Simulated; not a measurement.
# HfS: the cost of one run

Method: DFT PBE, scalar-relativistic, plane waves, PAW.

1 further run of the same task is left out (it didn't finish).

## Step 1: The system as given

It takes space group Pmmm (No. 47, orthorhombic). The conventional cell has a = 2.929 Å, b = 3.743 Å, c = 4.112 Å, α = 90.00°, β = 90.00°, γ = 90.00°. Around Hf (site symmetry mmm) lie 4 S at 2.38 Å. S (site symmetry mmm) is surrounded by 4 Hf at 2.38 Å.

Coordinates:

```xyz
2
Lattice="2.9290 0.0000 0.0000 0.0000 3.7428 0.0000 0.0000 0.0000 4.1120" Properties=species:S:1:pos:R:3 pbc="T T T"
Hf    0.0000    1.8714    2.0560
S     1.4645    0.0000    2.0560
```

Recipe of the guess: random cell by space group and Wyckoff sites (Pmmm, No. 47). Lengths come from tabulated atomic sizes and are only a guess.

## Step 2: Probe: one point on a coarse mesh

File input.yaml:

```yaml
crystal:
  lattice:
    - [2.9289587, 0.0, 0.0]
    - [0.0, 3.74279133, 0.0]
    - [0.0, 0.0, 4.11202701]
  atoms:
    - { symbol: Hf, position: [0.0, 0.5, 0.5] }
    - { symbol: S, position: [0.5, 0.0, 0.5] }
basis:
  ecutwfc: 420
kpoints:
  mp_grid: { grid: [6, 4, 4] }
hamiltonian:
  xc: pbe
scf:
  occupations: { method: gaussian, width: 0.1 }
  lower_state_search: "off"
output:
  forces: true
  stress: true
  eigenvalues: true
```

On the command line:

```
$ dft run input.yaml --threads 1 --pin off --max-ram 2560MiB --backend cpu --events-out ev --progress --plain --runs-dir out
```

Q: Estimate wall time and peak memory on 1 thread of Arm Neoverse V1, shared host.

About 2.3 s, with a peak of 0.31 GiB.
